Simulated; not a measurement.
# Ir3W: a trial structure relaxed, part 2 of 3

Where does this trial cell of Ir3W go when cell and atoms are let free?

DFT PBE, scalar-relativistic, plane waves, PAW. The steps go on from the part before.

**4. Spin check on a coarse mesh**

input.yaml

```yaml
crystal:
  lattice:
    - [3.8610384754, 0.0, 0.0]
    - [0.0, 3.8610384754, 0.0]
    - [0.0, 0.0, 5.7940733071]
  atoms:
    - { symbol: Ir, position: [0.0, 0.5, 0.6963381377], spin: 1.0 }
    - { symbol: Ir, position: [0.5, 0.0, 0.6963381377], spin: 1.0 }
    - { symbol: Ir, position: [0.0, 0.0, 0.0132514108], spin: 1.0 }
    - { symbol: W, position: [0.0, 0.0, 0.4203021638] }
basis:
  ecutwfc: 420
kpoints:
  mp_grid: { grid: [4, 4, 4] }
hamiltonian:
  xc: pbe
scf:
  occupations: { method: gaussian, width: 0.1 }
  lower_state_search: "off"
output:
  forces: true
  stress: true
  eigenvalues: true
  populations: true
magnetization:
  spin_polarized: true
```

Started as:

```bash
$ dft run input.yaml --threads 4 --pin off --max-ram 8192MiB --backend cpu --events-out ev --progress --plain --runs-dir out
```

Standard output (excerpt; [...] marks lines left out):

```text
[...]
SCF converged after 19 iterations
Magnetization: 0.0000 μB (32.5000 up, 32.5000 down)
Absolute magnetization: 0.0000 μB (∫|ρ↑−ρ↓|, with the PAW one-centre terms)
Spin contamination: 0.0000 ħ² per cell (⟨S²⟩ above its minimum at these occupations)
[...]
       -1.319520       0.000000      -0.000000
        0.000000      -1.319520       0.000000
       -0.000000       0.000000       1.780214
  P = ⅓ Tr σ = -0.2863 GPa (-2.863 kbar)
--- Band table (eV; the first three rows and the last of 36) ---
[...]
--- Löwdin populations: 4 sites ---
  site symbol       q [e]    m [muB]
     0     Ir     16.8553     0.0000
     1     Ir     16.8553     0.0000
     2     Ir     17.0813     0.0000
     3      W     13.7218    -0.0000
  spilling = 0.007481 (of n_electrons = 65.000000)
```

Run time: 5.5 s. Hardware: 4 threads of Intel Xeon Platinum 8259CL at 2.50GHz (Skylake/Cascade Lake), shared host; peak memory 0.47 GiB.

Site by site:

```csv
atom,Löwdin electrons
Ir1,16.86
Ir2,16.86
Ir3,17.08
W4,13.72
```

The Löwdin counts miss 0.49 of the 65 electrons, which the atomic orbitals do not span, so they are no charges.

The same cell is solved with trial moments on Ir. The largest site moment that stays is 0.00 μB and the cell's total 0.00 μB. The workflow keeps spin only above 0.25 μB on a site, so the next run goes without spin.

**5. Final relaxation**

The end of the coarse run is made exact in the group found at a tolerance of 0.06 Å and reduced to its primitive cell.

input.yaml

```yaml
crystal:
  lattice:
    - [3.8610384754, 0.0, 0.0]
    - [0.0, 3.8610384754, 0.0]
    - [0.0, 0.0, 5.7940733071]
  atoms:
    - { symbol: Ir, position: [0.0, 0.5, 0.6963381377] }
    - { symbol: Ir, position: [0.5, 0.0, 0.6963381377] }
    - { symbol: Ir, position: [0.0, 0.0, 0.0132514108] }
    - { symbol: W, position: [0.0, 0.0, 0.4203021638] }
basis:
  ecutwfc: 420
kpoints:
  mp_grid: { grid: [12, 12, 8] }
hamiltonian:
  xc: pbe
scf:
  occupations: { method: gaussian, width: 0.1 }
output:
  forces: true
  stress: true
  eigenvalues: true
  write_density: true
  write_potential: true
  elf: true
  volumetric_format: npy
relax:
  adjacent_minimum: "off"
  f_tol: 0.01
  max_steps: 80
  cell: { stress_tol: 0.05 }
```

Started as:

```bash
$ dft run input.yaml --threads 4 --pin off --max-ram 8192MiB --backend cpu --events-out ev --progress --plain --runs-dir out
```

Standard output:

```text
Warning: RAYON_NUM_THREADS=4 ignored (pool sized by the plan → 4); use --threads N
Engine: dft, x86_64-unknown-linux-gnu
Pseudopotentials: kind: paw
Pseudopotential: Ir, paw, valence charge 17, recommended cutoff 420 eV (normal), Ir.paw
Pseudopotential: W, paw, valence charge 14, recommended cutoff 420 eV (normal), W.paw
Functional definition: PBE
  parameter kappa = 0.804
  parameter beta = 0.06672455060314922
  exchange = pbe_x(kappa = kappa, mu = beta*pi^2/3)
  correlation = pbe_c(beta = beta)
Crystal: 4 atoms, lattice volume = 86.376 Å³
Basis set: ecut = 420 eV, 1723 PW (Γ), exchange–correlation on 54×54×80 points (8 copies of the dense FFT grid, shifted against one another)
Bands: 39, of which v1, the nominal top of the filled ones, is band 33 counted from 1 (32 counted from 0)
Symmetry: 8 space group operations
Space group: P4mm (ITA 99), of the structure as read, at distance tolerance 4.4e-5 Å
k-points: 140 of 1152 (time reversal used)
Non-local potential: Ir, projectors of the file, l = 0: 3, l = 1: 2, l = 2: 2, l = 3: 1
Non-local potential: W, projectors of the file, l = 0: 3, l = 1: 2, l = 2: 2, l = 3: 1
PAW form: soft (Blöchl's): semilocal exchange-correlation on the pseudo side does not see the compensation charge
PAW one-centre angular grid: Ir, 590 points (default); XC on 64 Gauss nodes
PAW one-centre angular grid: W, 590 points (default); XC on 64 Gauss nodes
Initial density: superposition of atomic densities (neutral atoms: chi_scale 0, normalization atom), corrected by the library's trained network
Initial wavefunctions: pseudopotential atomic-orbital guess
Functional: x = pbe(κ = 0.804, μ = 0.2195149727645171), c = pbe(β = 0.06672455060314922)
SCF iter   1: F=—  HF=-46186.754786 eV  |F-HF|=—  |Δ(HF+E_count)|=         —  Δρ=1.76e-2  dr2=6.31e-1  ethr=1.77e-3  ⟨swp⟩=5.6  Hψ=19824  notcnv=0
preconditioner: auto → LDOS  [metal: Δε(μ)=0.002 eV  Ē_g=5.028 eV  σ=0.100 eV  W_gap=0.01  n_scr=28 (ndim 8)  ℏωp=23.0 eV  f_vac=0.078  D(μ)=3.94/eV (n_scr^D=36)  β→1.0]
SCF iter   2: F=—  HF=-46186.791452 eV  |F-HF|=—  |Δ(HF+E_count)|=   3.67e-2  Δρ=1.95e-2  dr2=1.03e0  ethr=9.71e-4  ⟨swp⟩=2.4  Hψ=9317  notcnv=0  defer=193
SCF iter   3: F=—  HF=-46186.696817 eV  |F-HF|=—  |Δ(HF+E_count)|=   9.46e-2  Δρ=2.51e-3  dr2=1.33e-2  ethr=9.71e-4  ⟨swp⟩=2.0  Hψ=7359  notcnv=0  defer=193
SCF iter   4: F=—  HF=-46186.696516 eV  |F-HF|=—  |Δ(HF+E_count)|=   3.01e-4  Δρ=7.89e-4  dr2=1.08e-3  ethr=2.05e-5  ⟨swp⟩=2.0  Hψ=7059  notcnv=0  defer=193
SCF iter   5: F=—  HF=-46186.696459 eV  |F-HF|=—  |Δ(HF+E_count)|=   5.75e-5  Δρ=2.14e-4  dr2=1.17e-4  ethr=1.67e-6  ⟨swp⟩=2.3  Hψ=7137  notcnv=0  defer=193
SCF iter   6: F=—  HF=-46186.696452 eV  |F-HF|=—  |Δ(HF+E_count)|=   7.10e-6  Δρ=1.03e-4  dr2=1.46e-5  ethr=1.80e-7  ⟨swp⟩=2.0  Hψ=7488  notcnv=0  defer=193
SCF iter   7: F=—  HF=-46186.696413 eV  |F-HF|=—  |Δ(HF+E_count)|=   3.86e-5  Δρ=1.95e-5  dr2=2.69e-7  ethr=2.25e-8  ⟨swp⟩=2.0  Hψ=7797  notcnv=0  defer=191
SCF iter   8: F=-46186.696413 eV  HF=-46186.696413 eV  |F-HF|=6.34e-9  |Δ(HF+E_count)|=   1.17e-7  Δρ=4.31e-6  dr2=1.77e-8  ethr=1.54e-10  ⟨swp⟩=15.1  Hψ=39814  notcnv=0
SCF 1 converged in 8 iterations: F = -46186.696413 eV  dr2 = 1.77e-8
relax step   1: F+E_penalty+E_count = -46186.69641321 eV  Δ(F+E_penalty+E_count) = +0.000e0 eV  max|allowed force component| = 8.081e-2 eV/Å  Δτ_max = 0.0000 Å  P = -0.130 GPa  Ω = 86.376 Å³  (8 SCF iters, dr2 threshold 1.00e-7 eV, accepted)
Crystal: 4 atoms, lattice volume = 85.914 Å³
Basis set: ecut = 420 eV, 1707 PW (Γ), exchange–correlation on 54×54×80 points (8 copies of the dense FFT grid, shifted against one another)
Initial density: handed on by an earlier stage of this run
Initial wavefunctions: those handed on with the density
iter 1 solved again at ethr=2.22e-6 eV; its pass at ethr=3.10e-3 eV (dr2=1.44e-3 eV) is discarded
SCF iter   1: F=—  HF=-46186.698730 eV  |F-HF|=—  |Δ(HF+E_count)|=         —  Δρ=1.40e-3  dr2=1.29e-3  ethr=2.22e-6  ⟨swp⟩=2.1  Hψ=27082  notcnv=0
preconditioner: auto → LDOS  [metal: Δε(μ)=0.004 eV  Ē_g=4.955 eV  σ=0.100 eV  W_gap=0.02  n_scr=28 (ndim 8)  ℏωp=23.0 eV  f_vac=0.079  D(μ)=4.39/eV (n_scr^D=36)  β→1.0]
SCF iter   2: F=—  HF=-46186.698601 eV  |F-HF|=—  |Δ(HF+E_count)|=   1.29e-4  Δρ=5.55e-4  dr2=3.73e-4  ethr=1.98e-6  ⟨swp⟩=2.0  Hψ=7767  notcnv=0
SCF iter   3: F=—  HF=-46186.698516 eV  |F-HF|=—  |Δ(HF+E_count)|=   8.48e-5  Δρ=2.11e-4  dr2=9.88e-5  ethr=5.74e-7  ⟨swp⟩=2.0  Hψ=8114  notcnv=0
SCF iter   4: F=—  HF=-46186.698502 eV  |F-HF|=—  |Δ(HF+E_count)|=   1.47e-5  Δρ=8.28e-5  dr2=7.09e-6  ethr=1.52e-7  ⟨swp⟩=2.0  Hψ=7597  notcnv=0
SCF iter   5: F=—  HF=-46186.698500 eV  |F-HF|=—  |Δ(HF+E_count)|=   1.32e-6  Δρ=2.22e-5  dr2=7.38e-7  ethr=1.09e-8  ⟨swp⟩=2.4  Hψ=8239  notcnv=0
SCF iter   6: F=-46186.698500 eV  HF=-46186.698500 eV  |F-HF|=4.57e-8  |Δ(HF+E_count)|=   7.06e-8  Δρ=6.51e-6  dr2=5.45e-8  ethr=6.15e-10  ⟨swp⟩=10.6  Hψ=37633  notcnv=0
SCF 2 converged in 6 iterations: F = -46186.698500 eV  dr2 = 5.45e-8
relax step   2: F+E_penalty+E_count = -46186.69850021 eV  Δ(F+E_penalty+E_count) = -2.087e-3 eV  max|allowed force component| = 1.343e-2 eV/Å  Δτ_max = 0.0071 Å  P = +0.134 GPa  Ω = 85.914 Å³  energy of the carried Pulay correction = +1.627e-4 eV  (6 SCF iters, dr2 threshold 4.00e-7 eV, accepted)
Crystal: 4 atoms, lattice volume = 86.067 Å³
iter 1 solved again at ethr=2.98e-8 eV; its pass at ethr=3.10e-3 eV (dr2=1.94e-5 eV) is discarded
SCF iter   1: F=—  HF=-46186.698529 eV  |F-HF|=—  |Δ(HF+E_count)|=         —  Δρ=1.45e-4  dr2=1.86e-5  ethr=2.98e-8  ⟨swp⟩=3.0  Hψ=24954  notcnv=0
preconditioner: auto → LDOS  [metal: Δε(μ)=0.003 eV  Ē_g=4.947 eV  σ=0.100 eV  W_gap=0.02  n_scr=28 (ndim 8)  ℏωp=23.0 eV  f_vac=0.081  D(μ)=4.35/eV (n_scr^D=36)  β→1.0]
SCF iter   2: F=—  HF=-46186.698497 eV  |F-HF|=—  |Δ(HF+E_count)|=   3.22e-5  Δρ=8.22e-5  dr2=1.33e-5  ethr=2.86e-8  ⟨swp⟩=2.1  Hψ=8587  notcnv=0
SCF iter   3: F=—  HF=-46186.698494 eV  |F-HF|=—  |Δ(HF+E_count)|=   3.05e-6  Δρ=2.55e-5  dr2=1.24e-6  ethr=2.05e-8  ⟨swp⟩=2.1  Hψ=8085  notcnv=0
SCF iter   4: F=-46186.698493 eV  HF=-46186.698493 eV  |F-HF|=5.62e-9  |Δ(HF+E_count)|=   2.38e-7  Δρ=5.57e-6  dr2=2.21e-8  ethr=1.18e-10  ⟨swp⟩=8.2  Hψ=39724  notcnv=0
SCF 3 converged in 4 iterations: F = -46186.698493 eV  dr2 = 2.21e-8
relax step   3: F+E_penalty+E_count = -46186.69849341 eV  Δ(F+E_penalty+E_count) = +6.796e-6 eV  max|allowed force component| = 1.499e-2 eV/Å  Δτ_max = 0.0005 Å  P = -0.120 GPa  Ω = 86.067 Å³  energy of the carried Pulay correction = +1.089e-4 eV  (4 SCF iters, dr2 threshold 7.67e-8 eV, accepted)
Crystal: 4 atoms, lattice volume = 86.017 Å³
iter 1 solved again at ethr=7.22e-9 eV; its pass at ethr=3.10e-3 eV (dr2=4.69e-6 eV) is discarded
SCF iter   1: F=—  HF=-46186.698566 eV  |F-HF|=—  |Δ(HF+E_count)|=         —  Δρ=5.45e-5  dr2=4.80e-6  ethr=7.22e-9  ⟨swp⟩=3.3  Hψ=24225  notcnv=0
preconditioner: auto → LDOS  [metal: Δε(μ)=0.002 eV  Ē_g=4.951 eV  σ=0.100 eV  W_gap=0.01  n_scr=28 (ndim 8)  ℏωp=23.0 eV  f_vac=0.081  D(μ)=4.34/eV (n_scr^D=36)  β→1.0]
SCF iter   2: F=—  HF=-46186.698533 eV  |F-HF|=—  |Δ(HF+E_count)|=   3.28e-5  Δρ=4.05e-5  dr2=2.18e-6  ethr=7.22e-9  ⟨swp⟩=2.0  Hψ=8521  notcnv=0
SCF iter   3: F=—  HF=-46186.698533 eV  |F-HF|=—  |Δ(HF+E_count)|=   5.14e-7  Δρ=1.16e-5  dr2=3.66e-7  ethr=3.36e-9  ⟨swp⟩=2.0  Hψ=8613  notcnv=0
SCF iter   4: F=-46186.698533 eV  HF=-46186.698533 eV  |F-HF|=3.08e-8  |Δ(HF+E_count)|=   7.34e-8  Δρ=3.97e-6  dr2=3.44e-8  ethr=8.59e-11  ⟨swp⟩=7.4  Hψ=36985  notcnv=0
SCF 4 converged in 4 iterations: F = -46186.698533 eV  dr2 = 3.44e-8
relax step   4: F+E_penalty+E_count = -46186.69853271 eV  Δ(F+E_penalty+E_count) = -3.930e-5 eV  max|allowed force component| = 1.160e-3 eV/Å  Δτ_max = 0.0003 Å  P = +0.002 GPa  Ω = 86.017 Å³  energy of the carried Pulay correction = +1.264e-4 eV  (4 SCF iters, dr2 threshold 5.58e-8 eV, accepted)
Initial wavefunctions: pseudopotential atomic-orbital guess (no wavefunctions were taken with the density)
iter 1 solved again at ethr=8.89e-8 eV; its pass at ethr=3.10e-3 eV (dr2=5.78e-5 eV) is discarded
SCF iter   1: F=—  HF=-46186.698430 eV  |F-HF|=—  |Δ(HF+E_count)|=         —  Δρ=3.83e-5  dr2=1.01e-7  ethr=8.89e-8  ⟨swp⟩=4.1  Hψ=36358  notcnv=0
preconditioner: auto → LDOS  [metal: Δε(μ)=0.003 eV  Ē_g=4.951 eV  σ=0.100 eV  W_gap=0.02  n_scr=28 (ndim 8)  ℏωp=23.0 eV  f_vac=0.081  D(μ)=4.35/eV (n_scr^D=36)  β→1.0]
SCF iter   2: F=—  HF=-46186.698404 eV  |F-HF|=—  |Δ(HF+E_count)|=   2.61e-5  Δρ=3.95e-6  dr2=1.10e-8  ethr=1.55e-10  ⟨swp⟩=2.9  Hψ=11181  notcnv=0
SCF iter   3: F=—  HF=-46186.698404 eV  |F-HF|=—  |Δ(HF+E_count)|=   2.58e-9  Δρ=1.51e-6  dr2=1.99e-9  ethr=1.70e-11  ⟨swp⟩=2.0  Hψ=9223  notcnv=0
SCF iter   4: F=—  HF=-46186.698404 eV  |F-HF|=—  |Δ(HF+E_count)|=  1.46e-11  Δρ=4.00e-7  dr2=1.18e-10  ethr=3.06e-12  ⟨swp⟩=2.0  Hψ=7779  notcnv=0
SCF iter   5: F=-46186.698404 eV  HF=-46186.698404 eV  |F-HF|=1.46e-11  |Δ(HF+E_count)|=  1.46e-11  Δρ=8.27e-8  dr2=1.61e-11  ethr=1.00e-12  ⟨swp⟩=7.9  Hψ=29009  notcnv=0
SCF 5 converged in 5 iterations: F = -46186.698404 eV  dr2 = 1.61e-11
relax step   5: F+E_penalty+E_count = -46186.69840403 eV  Δ(F+E_penalty+E_count) = +1.287e-4 eV  max|allowed force component| = 1.222e-3 eV/Å  Δτ_max = 0.0000 Å  P = +0.005 GPa  Ω = 86.017 Å³  stress off target by 9.28e-3 GPa  SCF on the basis re-selected at this cell (its energy is not comparable with the rows above)  (5 SCF iters)
basis re-selected at this cell: Δ(F+E_penalty+E_count) = +1.287e-4 eV, ΔP = +0.002 GPa vs the last step (what re-selecting the basis moved, of the pressure what is left beyond the Pulay correction that the steps carried, after the strain that the cell walked since its last selection, with what the two solves' SCF thresholds leave and, on support functions, any second-order correction that the steps lacked; it is no measure of the basis error at this ecutwfc). This SCF's stress stands 9.28e-3 GPa from its target on what of the cell is left free (relax.cell.stress_tol is 5.00e-2 GPa) and its largest allowed force component is 1.22e-3 eV/Å (relax.f_tol is 1.00e-2 eV/Å): within both
SCF converged after 5 iterations
Free energy (F): -46186.698404 eV
Harris-Foulkes:  -46186.698404 eV  (|F-HF|=1.46e-11)
Internal energy: -46186.676677 eV  (E = F + TS)
E sigma→0 (E₀):  -46186.687540 eV
Entropy (-TS):   -0.021727 eV (-5.432 meV/atom)
Fermi energy:    15.022940 eV
--- Per-component energies (eV) ---
  E_band       = -934.701132
  E_kinetic    = 2311.571215
  E_local      = -7427.216439  (includes V_loc(G=0)·N_el)
  E_nonlocal   = 225.121305
  E_hartree    = 2954.432546
  E_xc         = -1064.399659
  E_vxc        = -1130.241944  (∫ρ·V_xc dr)
  E_paw        = -36234.267559  (= ΣΔE_a)
  E_vpaw       = -822.800428  (= ΣTr[D̂ρ^β])
  E_aug_tail   = 0.000125  (compensation charges beyond the density's cutoff)
  E_ewald      = -6951.918209
  E_smearing   = -0.021727  (= −TS)
  E_closure    = 0.000000  (closes the sum)
  Σ components = -46186.698404   (vs F -46186.698404, Δ=0.00e0)
--- Forces (eV/Å), atoms counted from 1 ---
  atom   1  Ir     0.00000000     0.00000000     0.00004313
  atom   2  Ir    -0.00000000    -0.00000000     0.00004313
  atom   3  Ir     0.00000000    -0.00000000     0.00113447
  atom   4  W     -0.00000000     0.00000000    -0.00122279
  max |Σ_I F_I| component: 2.05e-6 eV/Å
--- Stress (GPa, compression-positive) ---
        0.002250      -0.000000      -0.000000
       -0.000000       0.002250      -0.000000
       -0.000000      -0.000000       0.009281
  P = ⅓ Tr σ = 0.0046 GPa (0.046 kbar)
--- Band table (eV; the first three rows and the last of 140) ---
  k-point 0: bands = ["-77.0427", "-76.9981", "-76.4672", "-59.3513", "-34.1870", "-34.1870", "-33.9909", "-33.8452", "-33.7181", "-33.7181", "-33.6248", "-33.2453", "-33.2453", "-23.6134", "-23.6134", "-23.5383", "6.1301", "9.0166", "9.4904", "10.3189", "10.4126", "10.4126", "10.8121", "12.1098", "12.1098", "12.5041", "13.5050", "13.5410", "14.0080", "14.0080", "14.2309", "15.2540", "15.9036", "15.9196", "16.9202", "17.1661", "18.7016", "18.7483", "18.7483"]
  k-point 1: bands = ["-77.0427", "-76.9980", "-76.4672", "-59.3513", "-34.1869", "-34.1869", "-33.9941", "-33.8452", "-33.7181", "-33.7181", "-33.6211", "-33.2454", "-33.2454", "-23.6134", "-23.6134", "-23.5396", "6.2168", "9.0655", "9.4935", "10.3023", "10.3023", "10.3267", "10.8597", "12.2372", "12.3282", "12.3282", "13.2062", "13.4180", "14.0134", "14.0134", "14.1953", "15.2560", "15.9606", "16.2471", "17.0011", "17.1661", "18.0979", "18.0979", "18.9197"]
  k-point 2: bands = ["-77.0427", "-76.9980", "-76.4672", "-59.3513", "-34.1868", "-34.1868", "-34.0015", "-33.8452", "-33.7180", "-33.7180", "-33.6126", "-33.2457", "-33.2457", "-23.6132", "-23.6132", "-23.5429", "6.4473", "9.1954", "9.5010", "10.0967", "10.0967", "10.3544", "10.9900", "11.6266", "12.6270", "12.8341", "12.8341", "13.1228", "14.0407", "14.0407", "14.1149", "15.2594", "16.0536", "16.8990", "17.1361", "17.1361", "17.1661", "17.1801", "19.4474"]
  k-point 139: bands = ["-77.0198", "-77.0198", "-76.4678", "-59.3512", "-34.3603", "-34.0412", "-33.9212", "-33.9212", "-33.8382", "-33.6379", "-33.5974", "-33.2390", "-33.2390", "-23.6305", "-23.6305", "-23.5192", "9.0799", "9.0799", "9.3157", "10.1762", "11.7977", "11.7977", "12.1333", "12.5099", "12.5099", "12.5865", "12.8989", "13.0303", "13.2087", "13.2087", "14.7549", "14.9384", "15.1202", "15.9578", "16.8068", "16.8068", "17.8020", "17.8020", "17.8396"]
--- Relaxed structure (4 steps of the walk, 4 accepted, 1 SCFs on fresh bases) ---
  F+E_penalty+E_count = -46186.69840403 eV   max|allowed force component| = 1.222e-3 eV/Å   (the final SCF, on the basis selected at the relaxed cell)
  cell:  # Å, volume = 86.0168 Å³
    - [3.8441268994036992, 0.0, 3.911141160848192e-33]
    - [0.0, 3.8441268994036997, 0.0]
    - [5.869259978825492e-33, 0.0, 5.820872254251569]
  atoms:
    - { symbol: Ir, position: [3.4760918300763926e-34, 0.5000000000000001, 0.6963337304496062] }
    - { symbol: Ir, position: [0.5000000000000001, 0.0, 0.6963337304496062] }
    - { symbol: Ir, position: [-1.7614276986485758e-34, 0.0, 0.01435309469060903] }
    - { symbol: W, position: [1.10829654313198e-33, 0.0, 0.41920929441017907] }
```

Wall time 54 s (4 threads of Intel Xeon Platinum 8259CL at 2.50GHz (Skylake/Cascade Lake), shared host); peak memory 0.68 GiB.

Relaxation path:

```
step  energy from step 1 (eV/cell)  largest force component (eV/Å)  pressure (GPa)  volume (Å³)
   1                        0.0000                          0.0808           -0.13        86.38
   2                       -0.0021                          0.0134            0.13        85.91
   3                       -0.0021                          0.0150           -0.12        86.07
   4                       -0.0021                          0.0012            0.00        86.02
   5                       -0.0020                          0.0012            0.00        86.02
```

Step 1 is the start. Step 5 repeats the geometry before it on a plane-wave basis chosen anew for that cell, so its energy need not be comparable with the rows above.

|  | before | after | change |
| --- | --- | --- | --- |
| a (Å) | 3.861 | 3.844 | -0.4 % |
| b (Å) | 3.861 | 3.844 | -0.4 % |
| c (Å) | 5.794 | 5.821 | +0.5 % |
| volume (Å³/atom) | 21.59 | 21.50 | -0.4 % |
| shortest distance (Å) | 2.358 | 2.357 | -0.1 % |
| space group (0.01 Å) | P4mm | P4mm | same |

Forces and stress were held to the start's 8 operations: a distortion of lower symmetry was not tested.

Density in a lattice plane of the grid's cell (edges 3.84 and 5.82 Å, at 0.000 of the third edge), which holds Ir and W.

Values in e/Å³, 12 rows by 8 columns:
```
5.50 2.78 0.59 0.32 0.29 0.32 0.59 2.78
0.59 0.48 0.46 1.06 1.99 1.06 0.46 0.48
0.23 0.29 0.78 5.22 8.34 5.22 0.78 0.29
0.25 0.33 0.97 6.27 9.01 6.27 0.97 0.33
0.90 0.65 0.70 2.10 3.91 2.10 0.70 0.65
5.14 3.02 0.69 0.49 0.51 0.49 0.69 3.02
3.87 4.67 0.78 0.24 0.18 0.24 0.78 4.67
4.62 2.79 0.41 0.12 0.08 0.12 0.41 2.79
1.12 0.69 0.24 0.09 0.06 0.09 0.24 0.69
1.64 0.95 0.29 0.10 0.06 0.10 0.29 0.95
7.37 4.32 0.61 0.14 0.07 0.14 0.61 4.32
9.02 6.53 0.89 0.20 0.12 0.20 0.89 6.53
```
Columns run along the first of these edges and rows up along the second, over one cell in 8 and 12 even steps from the bottom left corner. Atoms in the plane (fractional): Ir at (0.50, 0.70), Ir at (1.00, 0.01), W at (0.00, 0.42).

ELF in the same plane.

Ten even steps from ' ' (0.02) to '@' (0.72):
```
%%@@%%**======------======**%%@@
@@%%**======----------======**%%
==----------====++====----------
::::::----==**%%%%%%**==----::::
::::----==##@@%%##%%@@##==----::
::::----==%%@@**--**@@%%==----::
::::--====##%%%%##%%%%##====--::
..::::==++++##%%%%%%##++++==::::
##**++==++++++++++++++++++==++**
@@@@%%**==**++======++**==**%%@@
::++@@%%====****++****====%%@@++
  --@@@@==--==++++++==--==@@@@--
**%%@@##--::::------::::--##@@%%
####**==::::::::::::::::::==**##
++++======--::......::--======++
********++==--......--==++******
##**++====--::......::--====++**
%%%%##++--::::::..::::::--++##%%
**##@@##==--::::::::::--==##@@##
==**%%##==--------------==##%%**
```
Columns run along the first of these edges and rows up along the second, over one cell in 16 and 20 even steps from the bottom left corner. Atoms in the plane (fractional): Ir at (0.50, 0.70), Ir at (1.00, 0.01), W at (0.00, 0.42).

Both are smooth fields of the valence electrons: close to the nuclei they are not physical.

The highest ELF values outside the cores: 0.47 between the atoms, 1.3 Å from Ir.

(Part 2 of 3 ends here.)
